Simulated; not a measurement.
**64-atom supercell of rocksalt KBr with displaced atoms, uniform strain -4.9 %**

Aim: forces and frontier levels of a cell whose atoms are off their sites, by PBEsol, HSE06 and r²SCAN.

Method: density functional theory, PAW datasets, plane waves.

## 1. The starting cell

64 atoms (32 Br, 32 K); a = 12.458 Å, b = 12.458 Å, c = 12.458 Å, α = 90.00°, β = 90.00°, γ = 90.00°. All atoms were shaken off their sites by about 0.15 Å along each axis.

Steps to follow: (2) PBEsol single point at the Γ point alone, on 1 × NVIDIA GB300 with 8 threads of Arm Neoverse-V2; (3) HSE06 single point at the Γ point alone, on 1 × NVIDIA GB300 with 8 threads of Arm Neoverse-V2; (4) r²SCAN single point at the Γ point alone, on 1 × NVIDIA GB300 with 8 threads of Arm Neoverse-V2.

## 2. PBEsol on the given atoms

in.yaml

```yaml
crystal:
  lattice:
    - [12.458100, 0.000000, 0.000000]
    - [0.000000, 12.458100, 0.000000]
    - [0.000000, 0.000000, 12.458100]
  atoms:
    - { symbol: Br, position: [0.250134, 0.998607, 0.993255] }
    - { symbol: Br, position: [0.260032, 0.016688, 0.502728] }
    - { symbol: Br, position: [0.255817, 0.516027, 0.985871] }
    - { symbol: Br, position: [0.251222, 0.519698, 0.493941] }
    - { symbol: Br, position: [0.737147, 0.994461, 0.999596] }
    - { symbol: Br, position: [0.758049, 0.019357, 0.506325] }
    - { symbol: Br, position: [0.732484, 0.491248, 0.997206] }
    - { symbol: Br, position: [0.759647, 0.509312, 0.511111] }
    - { symbol: Br, position: [0.006436, 0.233630, 0.009002] }
    - { symbol: Br, position: [0.997019, 0.261959, 0.494565] }
    - { symbol: Br, position: [0.980393, 0.759144, 0.982594] }
    - { symbol: Br, position: [0.999282, 0.747119, 0.493645] }
    - { symbol: Br, position: [0.485094, 0.241335, 0.018020] }
    - { symbol: Br, position: [0.531298, 0.239837, 0.493709] }
    - { symbol: Br, position: [0.481302, 0.749157, 0.011555] }
    - { symbol: Br, position: [0.509022, 0.764825, 0.506988] }
    - { symbol: Br, position: [0.012159, 0.004821, 0.249396] }
    - { symbol: Br, position: [0.991934, 0.001252, 0.780224] }
    - { symbol: Br, position: [0.981084, 0.512937, 0.235074] }
    - { symbol: Br, position: [0.013541, 0.509586, 0.728194] }
    - { symbol: Br, position: [0.496346, 0.996261, 0.255212] }
    - { symbol: Br, position: [0.500897, 0.008923, 0.754158] }
    - { symbol: Br, position: [0.504323, 0.506694, 0.259789] }
    - { symbol: Br, position: [0.515791, 0.500879, 0.735735] }
    - { symbol: Br, position: [0.248762, 0.237679, 0.246762] }
    - { symbol: Br, position: [0.248269, 0.251498, 0.754793] }
    - { symbol: Br, position: [0.259401, 0.749063, 0.273079] }
    - { symbol: Br, position: [0.267314, 0.749728, 0.734527] }
    - { symbol: Br, position: [0.749197, 0.229786, 0.227573] }
    - { symbol: Br, position: [0.727100, 0.249174, 0.737547] }
    - { symbol: Br, position: [0.744977, 0.746611, 0.253091] }
    - { symbol: Br, position: [0.757374, 0.750203, 0.757588] }
    - { symbol: K, position: [0.013566, 0.981653, 0.000304] }
    - { symbol: K, position: [0.990868, 0.994058, 0.520563] }
    - { symbol: K, position: [0.991035, 0.527465, 0.009793] }
    - { symbol: K, position: [0.019927, 0.534124, 0.478781] }
    - { symbol: K, position: [0.492948, 0.015353, 0.996955] }
    - { symbol: K, position: [0.506359, 0.994296, 0.493625] }
    - { symbol: K, position: [0.505898, 0.505106, 0.013361] }
    - { symbol: K, position: [0.509911, 0.504287, 0.502393] }
    - { symbol: K, position: [0.245515, 0.245175, 0.009310] }
    - { symbol: K, position: [0.258466, 0.235903, 0.522491] }
    - { symbol: K, position: [0.246898, 0.740041, 0.982107] }
    - { symbol: K, position: [0.233837, 0.751106, 0.511571] }
    - { symbol: K, position: [0.740979, 0.235204, 0.006975] }
    - { symbol: K, position: [0.770570, 0.247855, 0.508039] }
    - { symbol: K, position: [0.728699, 0.759357, 0.003450] }
    - { symbol: K, position: [0.742652, 0.740985, 0.514092] }
    - { symbol: K, position: [0.249226, 0.001862, 0.266891] }
    - { symbol: K, position: [0.240259, 0.996463, 0.743230] }
    - { symbol: K, position: [0.267809, 0.487886, 0.252078] }
    - { symbol: K, position: [0.244442, 0.515398, 0.756375] }
    - { symbol: K, position: [0.741856, 0.996410, 0.232334] }
    - { symbol: K, position: [0.747182, 0.989244, 0.744035] }
    - { symbol: K, position: [0.758057, 0.514822, 0.238867] }
    - { symbol: K, position: [0.734881, 0.508357, 0.748288] }
    - { symbol: K, position: [0.990740, 0.256748, 0.232324] }
    - { symbol: K, position: [0.975597, 0.248103, 0.775593] }
    - { symbol: K, position: [0.990590, 0.769497, 0.260500] }
    - { symbol: K, position: [0.996546, 0.741661, 0.740850] }
    - { symbol: K, position: [0.497616, 0.265123, 0.233692] }
    - { symbol: K, position: [0.507168, 0.252446, 0.770456] }
    - { symbol: K, position: [0.483580, 0.751057, 0.263128] }
    - { symbol: K, position: [0.499438, 0.759088, 0.762374] }
kpoints:
  mp_grid: { grid: [1, 1, 1] }
hamiltonian:
  xc: pbesol
scf:
  occupations: { method: fermi_dirac, width: 0.01 }
output:
  forces: true
  eigenvalues: true
  stress: true
  populations: true
  eigenstates: { kpoints: [[0, 0, 0]], e_range: [-6.0, 6.0], localisation: true }
```

From the report of the run (the log itself wasn't saved):

```csv
item,value
plane waves,37705
k points,1
bands,320
electrons,512
SCF iterations,7
free energy (eV),-136182.1752
E at zero smearing (eV),-136182.1752
Fermi energy (eV),4.801
largest force (eV/Å),1.999 on atom 36
pressure (GPa),4.90
```

It took 4 s on 1 × NVIDIA GB300 with 8 threads of Arm Neoverse-V2, shared host; peak host memory 2.3 GiB.

Top filled level 2.613 eV, lowest empty level 6.990 eV: 4.38 eV apart at the Γ point alone.

Frontier states and how far they spread:

```csv
level (eV),spin,filling,atoms sharing it,main element,its share,largest atom
-0.34,both,2.00,16.1,Br,0.93,Br21 (0.11)
-0.33,both,2.00,16.9,Br,0.93,Br27 (0.12)
-0.28,both,2.00,11.5,Br,0.93,Br10 (0.22)
-0.18,both,2.00,3.2,Br,0.93,Br10 (0.54)
-0.10,both,2.00,4.1,Br,0.93,Br14 (0.48)
-0.05,both,2.00,4.1,Br,0.93,Br14 (0.47)
0.00,both,2.00,3.5,Br,0.93,Br14 (0.50)
4.38,both,0.00,60.5,K,0.55,–
```

Forces on the displaced atoms, rms: Br 0.92, K 0.98 eV/Å; the largest is 2.00 eV/Å.

## 3. Single point with HSE06

Changes to in.yaml since step 2:

```diff
@@ -73,3 +73,3 @@
 hamiltonian:
-  xc: pbesol
+  xc: hse06
 scf:
@@ -79,3 +79,2 @@
   eigenvalues: true
-  stress: true
   populations: true
```

Only the run's report was kept, not its log:

```csv
item,value
plane waves,37705
k points,1
bands,320
electrons,512
SCF iterations,12
outer exchange loops,2
free energy (eV),-138464.7612
E at zero smearing (eV),-138464.7612
Fermi energy (eV),4.737
largest force (eV/Å),2.148 on atom 36
```

Wall time 31 s (1 × NVIDIA GB300 with 8 threads of Arm Neoverse-V2, shared host); peak host memory 4.9 GiB.

At the Γ point alone the filled levels end at 1.863 eV and the empty ones begin at 7.611 eV, a spacing of 5.75 eV.

Frontier states and how far they spread:

```csv
level (eV),spin,filling,atoms sharing it,main element,its share,largest atom
-0.36,both,2.00,15.8,Br,0.93,Br21 (0.13)
-0.34,both,2.00,15.2,Br,0.93,Br27 (0.15)
-0.29,both,2.00,10.1,Br,0.93,Br10 (0.25)
-0.19,both,2.00,3.0,Br,0.93,Br10 (0.56)
-0.10,both,2.00,3.9,Br,0.93,Br14 (0.49)
-0.05,both,2.00,3.9,Br,0.94,Br14 (0.49)
0.00,both,2.00,3.2,Br,0.93,Br14 (0.53)
5.75,both,0.00,59.9,K,0.55,–
```

Root-mean-square force by element: Br 1.02, K 1.07 eV/Å; the largest is 2.15 eV/Å.

Against PBEsol, the force components have a slope of 1.096 and differ by 0.054 eV/Å rms.

## 4. r²SCAN on the same atoms

Changes to in.yaml since step 3:

```diff
@@ -73,3 +73,3 @@
 hamiltonian:
-  xc: hse06
+  xc: r2scan
 scf:
```

The log of this run was not kept. Its report gave:

```csv
item,value
plane waves,49029
k points,1
bands,320
electrons,512
SCF iterations,6
free energy (eV),-138846.4934
E at zero smearing (eV),-138846.4934
Fermi energy (eV),4.931
largest force (eV/Å),2.220 on atom 36
```

Run time: 6.5 s. Hardware: 1 × NVIDIA GB300 with 8 threads of Arm Neoverse-V2, shared host; peak host memory 4.5 GiB.

Top filled level 2.332 eV, lowest empty level 7.530 eV: 5.20 eV apart at the Γ point alone.

The states next to the gap (eigenstates.tsv), from the top filled level:

```csv
level (eV),spin,filling,atoms sharing it,main element,its share,largest atom
-0.36,both,2.00,15.3,Br,0.93,Br21 (0.12)
-0.34,both,2.00,15.1,Br,0.93,Br27 (0.14)
-0.29,both,2.00,10.1,Br,0.93,Br10 (0.25)
-0.19,both,2.00,3.0,Br,0.93,Br10 (0.56)
-0.11,both,2.00,3.6,Br,0.93,Br14 (0.51)
-0.05,both,2.00,3.7,Br,0.94,Br14 (0.50)
0.00,both,2.00,3.3,Br,0.93,Br14 (0.52)
5.20,both,0.00,59.7,K,0.55,–
```

Forces on the displaced atoms, rms: Br 1.06, K 1.11 eV/Å; the largest is 2.22 eV/Å.

Against PBEsol, the force components have a slope of 1.137 and differ by 0.077 eV/Å rms.

## 5. What came out

| level | time | top filled to lowest empty (eV) | pressure (GPa) | force change (eV/Å rms) |
| --- | --- | --- | --- | --- |
| PBEsol | 4 s (GPU) | 4.38 | 4.90 | 0 |
| HSE06 | 31 s (GPU) | 5.75 | - | 0.054 |
| r²SCAN | 6.5 s (GPU) | 5.20 | - | 0.077 |

**In words.** At the same k points, PBEsol gives a spacing 1.37 eV smaller and r²SCAN gives a spacing 0.55 eV smaller than the 5.75 eV of HSE06. The price of HSE06 is about 7.7 times the time of PBEsol here. HSE06 forces are 10 % stiffer than those of PBEsol by the slope, and differ by 0.05 eV/Å rms. Spin–orbit coupling is left out, which matters for the band edges of the heavier elements here. With one k point the spacing samples only the states that fold onto it, so it can exceed the gap over the zone.
